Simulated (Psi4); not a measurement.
# SiNHF3 (SMILES [NH][Si](F)(F)F) at UTPSSh/6-31G(d) (spherical functions)

What is the vertical ionisation energy of SiNHF3 at UTPSSh/6-31G* (spherical functions)? 

Program for the calculation: Psi4 1.11.

## Step 1: The molecule

SiNHF3: 6 atoms, total charge 0, spin state doublet. SMILES: `[NH][Si](F)(F)F`. The shape is that of a PBE0-D4/def2-TZVP optimisation.

Bond lengths: N1–Si2 1.723 Å, Si2–F3 1.568 Å, Si2–F4 1.573 Å, Si2–F5 1.573 Å, N1–H6 1.021 Å. Angles: N1–Si2–F3 109.4°, N1–Si2–F4 111.5°, N1–Si2–F5 111.4°, F3–Si2–F4 107.8°, F3–Si2–F5 107.8°, F4–Si2–F5 108.9°, Si2–N1–H6 114.3°.

## Step 2: Energy and gradient at UTPSSh/6-31G(d) (spherical functions)

f3hnsi.json

```json
{
 "schema_name": "qcschema_input",
 "schema_version": 1,
 "molecule": {
  "schema_name": "qcschema_molecule",
  "schema_version": 2,
  "symbols": ["N", "Si", "F", "F", "F", "H"],
  "geometry": [-1.84153811, 1.14252841, 1.34907548, 0.36585098, -0.16931946, -0.65403421, -0.16459515, 0.73245785, -3.42531757, 0.23262529, -3.13959098, -0.62398757, 3.12239448, 0.67954551, 0.06727425, -1.63518002, 0.63381414, 3.19968427],
  "molecular_charge": 0,
  "molecular_multiplicity": 2,
  "fix_symmetry": "c1"
 },
 "driver": "gradient",
 "model": {
  "method": "tpssh",
  "basis": "6-31G*"
 },
 "keywords": {
  "reference": "uks",
  "puream": true,
  "e_convergence": 1e-09,
  "d_convergence": 1e-08,
  "scf_type": "pk",
  "dft_radial_points": 99,
  "dft_spherical_points": 590,
  "maxiter": 100
 }
}
```

The run is started by

```console
$ psi4 --qcschema f3hnsi.json -n 1 --memory 2200MB
```

stdout:

```text
[...]
  Running in c1 symmetry.
[...]
  Nuclear repulsion =  256.064953510434805
[...]
  Multiplicity = 2
[...]
  Nalpha       = 25
  Nbeta        = 24
[...]
    Number of basis functions: 76
[...]
   @UKS iter   1:  -644.31433052241539   -4.54020e-01   8.96177e-03 ADIIS/DIIS
[...]
   @UKS iter  12:  -644.48615148591489   -3.06954e-12   6.44632e-09 DIIS
[...]
   @S^2 Observed:                7.529164476E-01
[...]
    Orbital Energies [Eh]
    ---------------------
    Alpha Occupied:
       1A    -66.107245     2A    -24.633789     3A    -24.633714
       4A    -24.627985     5A    -14.317708     6A     -5.325611
       7A     -3.674948     8A     -3.674657     9A     -3.672050
      10A     -1.207448    11A     -1.181531    12A     -1.177750
      13A     -0.859813    14A     -0.566043    15A     -0.498604
      16A     -0.496096    17A     -0.484679    18A     -0.439343
      19A     -0.437875    20A     -0.432220    21A     -0.420753
      22A     -0.408460    23A     -0.397080    24A     -0.339184
      25A     -0.314936
    Alpha Virtual:
[...]
  @UKS Final Energy:  -644.48615148591489
   => Energetics <=
    Nuclear Repulsion Energy =            256.0649535104348047
    One-Electron Energy =               -1404.0194677424854035
    Two-Electron Energy =                 557.5129364819185867
    DFT Exchange-Correlation Energy =     -54.0445737357829330
    Empirical Dispersion Energy =           0.0000000000000000
    VV10 Nonlocal Energy =                  0.0000000000000000
    Total Energy =                       -644.4861514859148883
[...]
 Multipole Moments:
 ------------------------------------------------------------------------------------
     Multipole            Electronic (a.u.)      Nuclear  (a.u.)        Total (a.u.)
 ------------------------------------------------------------------------------------
 L = 1.  Multiply by 2.5417464519 to convert [e a0] to [Debye]
 Dipole X            :          1.9707339           -1.9662838            0.0044501
 Dipole Y            :         -1.1034368            0.9656641           -0.1377728
 Dipole Z            :         -2.1443339            2.8531712            0.7088374
 Magnitude           :                                                    0.7221160
[...]
  -Total Gradient:
     Atom            X                  Y                   Z
    ------   -----------------  -----------------  -----------------
       1        0.007316240914    -0.005393802990    -0.001159132724
       2        0.004604802621    -0.002608743686    -0.004248932662
       3        0.003604364560    -0.005633944013     0.016108597757
       4        0.000951913086     0.017638792448    -0.000549909695
       5       -0.016304924671    -0.005109841566    -0.004690250113
       6       -0.000168956084     0.001182761272    -0.005548935696
[...]
```

The result, in JSON:

```text
{
 "driver": "gradient",
 "model": {
  "method": "tpssh",
  "basis": "6-31G*"
 },
 "success": true,
 "return_result": [0.007316240913743416, -0.005393802990078522, -0.0011591327244931393, 0.0046048026212217345, -0.0026087436860588184, -0.0042489326623583006, 0.0036043645602273564, -0.005633944013196446, 0.016108597756685022, 0.0009519130857239249, 0.017638792447512625, -0.0005499096949537485, -0.01630492467085798, -0.005109841565762982, -0.004690250112718862, -0.00016895608430824924, 0.0011827612724686562, -0.005548935695711021],
 "properties": {
  "calcinfo_nbasis": 76,
  "calcinfo_nmo": 76,
  "calcinfo_nalpha": 25,
  "calcinfo_nbeta": 24,
  "calcinfo_natom": 6,
  "nuclear_repulsion_energy": 256.0649535104348,
  "return_energy": -644.4861514859149,
  "return_gradient": [0.007316240913743416, -0.005393802990078522, -0.0011591327244931393, 0.0046048026212217345, -0.0026087436860588184, -0.0042489326623583006, 0.0036043645602273564, -0.005633944013196446, 0.016108597756685022, 0.0009519130857239249, 0.017638792447512625, -0.0005499096949537485, -0.01630492467085798, -0.005109841565762982, -0.004690250112718862, -0.00016895608430824924, 0.0011827612724686562, -0.005548935695711021],
  "scf_one_electron_energy": -1404.0194677424854,
  "scf_two_electron_energy": 557.5129364819186,
  "scf_xc_energy": -54.04457373578293,
  "scf_dipole_moment": [0.004450095117780384, -0.13777277431979829, 0.7088373725777624],
  "scf_total_energy": -644.4861514859149,
  "scf_total_gradient": [0.007316240913743416, -0.005393802990078522, -0.0011591327244931393, 0.0046048026212217345, -0.0026087436860588184, -0.0042489326623583006, 0.0036043645602273564, -0.005633944013196446, 0.016108597756685022, 0.0009519130857239249, 0.017638792447512625, -0.0005499096949537485, -0.01630492467085798, -0.005109841565762982, -0.004690250112718862, -0.00016895608430824924, 0.0011827612724686562, -0.005548935695711021],
  "scf_iterations": 12
 }
}
```

Run time: 78 s. Hardware: 1 thread of Intel Xeon Platinum 8259CL at 2.50GHz (Skylake/Cascade Lake), shared host; peak memory 1 GiB.

## Step 3: The singlet cation, same level

job.py

```python
import psi4

psi4.set_memory(2200000000)
psi4.set_num_threads(1)
psi4.set_output_file('f3hnsi.out', False)

m = psi4.geometry("""
1 1
N     -0.974500     0.604600     0.713900
Si     0.193600    -0.089600    -0.346100
F     -0.087100     0.387600    -1.812600
F      0.123100    -1.661400    -0.330200
F      1.652300     0.359600     0.035600
H     -0.865300     0.335400     1.693200
symmetry c1
no_reorient
no_com
""")

psi4.set_options({
    'basis': '6-31G*',
    'puream': True,
    'e_convergence': 1e-09,
    'd_convergence': 1e-08,
    'scf_type': 'pk',
    'dft_radial_points': 99,
    'dft_spherical_points': 590,
})

result, w = psi4.gradient("tpssh", return_wfn=True)
print('gradient / Eh bohr^-1')
print(result.np.round(6))
print(f'energy = {w.energy():.10f} Eh')
for k, v in sorted(psi4.core.scalar_variables().items()):
    print(f'{k:45s} {v:18.10f}')
```

The run is started by

```console
$ python job.py
```

f3hnsi.out:

```text
[...]
  Running in c1 symmetry.
[...]
  Nuclear repulsion =  256.064953319374581
[...]
  Multiplicity = 1
[...]
  Nalpha       = 24
  Nbeta        = 24
[...]
    Number of basis functions: 76
[...]
   @RKS iter   1:  -643.90221986239374   -4.19093e-02   7.19696e-03 DIIS/ADIIS
[...]
   @RKS iter  14:  -644.01377613908278   -3.41061e-13   4.75687e-09 DIIS
[...]
    Orbital Energies [Eh]
    ---------------------
    Doubly Occupied:
       1A    -66.382127     2A    -24.899129     3A    -24.898541
       4A    -24.870020     5A    -14.721034     6A     -5.599904
       7A     -3.948573     8A     -3.948485     9A     -3.947650
      10A     -1.458594    11A     -1.435497    12A     -1.416212
      13A     -1.193622    14A     -0.847788    15A     -0.778809
      16A     -0.743977    17A     -0.730494    18A     -0.698865
      19A     -0.681111    20A     -0.680395    21A     -0.669088
      22A     -0.651942    23A     -0.636330    24A     -0.636066
[...]
  @RKS Final Energy:  -644.01377613908278
   => Energetics <=
    Nuclear Repulsion Energy =            256.0649533193745810
    One-Electron Energy =               -1390.5968943110249256
    Two-Electron Energy =                 544.1523159330464523
    DFT Exchange-Correlation Energy =     -53.6341510804789294
    Empirical Dispersion Energy =           0.0000000000000000
    VV10 Nonlocal Energy =                  0.0000000000000000
    Total Energy =                       -644.0137761390827791
[...]
 Multipole Moments:
 ------------------------------------------------------------------------------------
     Multipole            Electronic (a.u.)      Nuclear  (a.u.)        Total (a.u.)
 ------------------------------------------------------------------------------------
 L = 1.  Multiply by 2.5417464519 to convert [e a0] to [Debye]
 Dipole X            :        -19.8922295           19.3097885           -0.5824410
 Dipole Y            :          9.4953426           -9.2872480            0.2080946
 Dipole Z            :         33.5622125          -32.3515444            1.2106682
 Magnitude           :                                                    1.3595067
[...]
  -Total Gradient:
     Atom            X                  Y                   Z
    ------   -----------------  -----------------  -----------------
       1        0.022219971042    -0.014620095418    -0.013883540753
       2       -0.047961175403     0.025081344639     0.063922369620
       3        0.008903133528    -0.006687557046    -0.000224560800
       4        0.012607458441     0.005044574054    -0.012568975204
       5        0.000905384995    -0.010389004839    -0.015440648500
       6        0.003328612312     0.001645511315    -0.021891865953
[...]
```

The script printed:

```text
gradient / Eh bohr^-1
[[ 0.02222  -0.01462  -0.013884]
 [-0.047961  0.025081  0.063922]
 [ 0.008903 -0.006688 -0.000225]
 [ 0.012607  0.005045 -0.012569]
 [ 0.000905 -0.010389 -0.015441]
 [ 0.003329  0.001646 -0.021892]]
energy = -644.0137761391 Eh
CURRENT ENERGY                                   -644.0137761391
CURRENT REFERENCE ENERGY                         -644.0137761391
DD SOLVATION ENERGY                                 0.0000000000
DFT FUNCTIONAL TOTAL ENERGY                      -644.0137761391
DFT TOTAL ENERGY                                 -644.0137761391
DFT VV10 ENERGY                                     0.0000000000
DFT XC ENERGY                                     -53.6341510805
GRID ELECTRONS ALPHA                               23.9999991577
GRID ELECTRONS BETA                                23.9999991577
GRID ELECTRONS TOTAL                               47.9999983153
NUCLEAR REPULSION ENERGY                          256.0649533194
ONE-ELECTRON ENERGY                             -1390.5968943110
PCM POLARIZATION ENERGY                             0.0000000000
PE ENERGY                                           0.0000000000
SCF ITERATION ENERGY                             -644.0137761391
SCF ITERATIONS                                     14.0000000000
SCF TOTAL ENERGY                                 -644.0137761391
TWO-ELECTRON ENERGY                               544.1523159330
XC GRID RADIAL POINTS                              99.0000000000
XC GRID SPHERICAL POINTS                          590.0000000000
XC GRID TOTAL POINTS                           336245.0000000000
```

Wall time 55 s (1 thread of Intel Xeon Platinum 8259CL at 2.50GHz (Skylake/Cascade Lake), shared host); peak memory 1 GiB.

## Step 4: What came out

At UTPSSh/6-31G* (spherical functions):

| quantity | value |
| --- | --- |
| doublet SiNHF3: total energy | -644.48615 Eh |
| doublet SiNHF3: dipole moment | 1.84 D |
| doublet SiNHF3: HOMO energy (highest over α and β) | -8.02 eV |
| doublet SiNHF3: LUMO energy (lowest over α and β) | -4.75 eV |
| doublet SiNHF3: ⟨S²⟩ | 0.753 |
| doublet SiNHF3: largest force on an atom | 0.911 eV/Å |
| singlet cation: total energy | -644.01378 Eh |
| singlet cation: HOMO energy | -17.31 eV |
| singlet cation: LUMO energy | -15.98 eV |
| singlet cation: HOMO–LUMO gap | 1.33 eV |
| singlet cation: largest force on an atom | 4.307 eV/Å |
| vertical ionisation energy (to the singlet cation) | 12.854 eV |

In words: The vertical ionisation energy comes to 12.85 eV (296 kcal/mol). The largest force (doublet SiNHF3) is 0.91 eV/Å: the shape isn't a stationary point for this species at this level. Only the singlet of the ionised species was computed; a triplet could lie lower.
